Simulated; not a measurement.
# SiS2: the cost of one run

Computed with an electronic-structure code (DFT LDA, scalar-relativistic, plane waves, PAW, unless a step's input says otherwise).

1 further run of the same task is left out (set aside as unsound or not needed). Runs told in other sessions of the task aren't counted.

### 1 The system as given

The structure is orthorhombic, space group Ima2 (No. 46). Conventional cell: a = 9.789 Å, b = 8.533 Å, c = 5.091 Å, α = 90.00°, β = 90.00°, γ = 90.00°. Si (site symmetry 1) is surrounded by 4 O at 1.60 to 1.61 Å. O (site symmetry 1) has 2 Si at 1.61 Å in its first shell of neighbours. O (site symmetry 2) has 2 Si at 1.60 Å in its first shell of neighbours. O (site symmetry m) is surrounded by 2 Si at 1.61 Å.

Structure file:

```
CELL_PARAMETERS angstrom
-4.89465 4.26668 2.54552
4.89465 -4.26668 2.54552
4.89465 4.26668 -2.54552
ATOMIC_POSITIONS crystal
Si 0.84986 0.59197 0.44111
Si 0.15086 0.40875 0.55889
Si 0.84986 0.90875 0.75789
Si 0.15086 0.09197 0.24211
O 0.92410 0.76797 0.27158
O 0.06123 0.06123 0.00000
O 0.49639 0.26797 0.34387
O 0.49639 0.65252 0.72842
O 0.12452 0.27298 0.35154
O 0.92144 0.77298 0.64846
O 0.06123 0.56123 0.50000
O 0.92410 0.15252 0.65613
```

It goes back to an entry of the Materials Project, which need not be the stable form.

This cell was relaxed beforehand with the same method: volume 17.72 Å³/atom, gap on the mesh 5.68 eV.

### 2 O → S: the starting cell

SiS2 starts from the relaxed positions of SiO2, with all lengths scaled by 1.192, a guess from tabulated radii.

### 3 Probe: one point at the start (SiS2)

The input, input.yaml:

```yaml
crystal:
  lattice:
    - [-5.8335972578, 5.0851544563, 3.0338263518]
    - [5.8335972578, -5.0851544563, 3.0338263518]
    - [5.8335972578, 5.0851544563, -3.0338263518]
  atoms:
    - { symbol: Si, position: [0.8498617486, 0.5919712417, 0.4411108089] }
    - { symbol: Si, position: [0.1508604328, 0.4087509397, 0.5588891911] }
    - { symbol: Si, position: [0.8498617486, 0.9087509397, 0.7578905069] }
    - { symbol: Si, position: [0.1508604328, 0.0919712417, 0.2421094931] }
    - { symbol: S, position: [0.9240988431, 0.7679704984, 0.2715787226] }
    - { symbol: S, position: [0.0612253287, 0.0612253287, 0.0] }
    - { symbol: S, position: [0.4963917758, 0.2679704984, 0.3438716552] }
    - { symbol: S, position: [0.4963917758, 0.6525201206, 0.7284212774] }
    - { symbol: S, position: [0.1245195316, 0.2729808509, 0.3515386808] }
    - { symbol: S, position: [0.9214421701, 0.7729808509, 0.6484613192] }
    - { symbol: S, position: [0.0612253287, 0.5612253287, 0.5] }
    - { symbol: S, position: [0.9240988431, 0.1525201206, 0.6561283448] }
basis:
  ecutwfc: 420
kpoints:
  mp_grid: { grid: [4, 4, 4] }
hamiltonian:
  xc: lda
scf:
  occupations: { method: gaussian, width: 0.1 }
output:
  forces: true
  stress: true
  eigenvalues: true
```

The run is started by

```sh
dft run input.yaml --threads 2 --pin off --max-ram 5120MiB --backend cpu --events-out ev --progress --plain --runs-dir out
```

What time and memory should one allow on 2 threads of Arm Neoverse V1, shared host?

About 14 s, with a peak of 0.52 GiB.
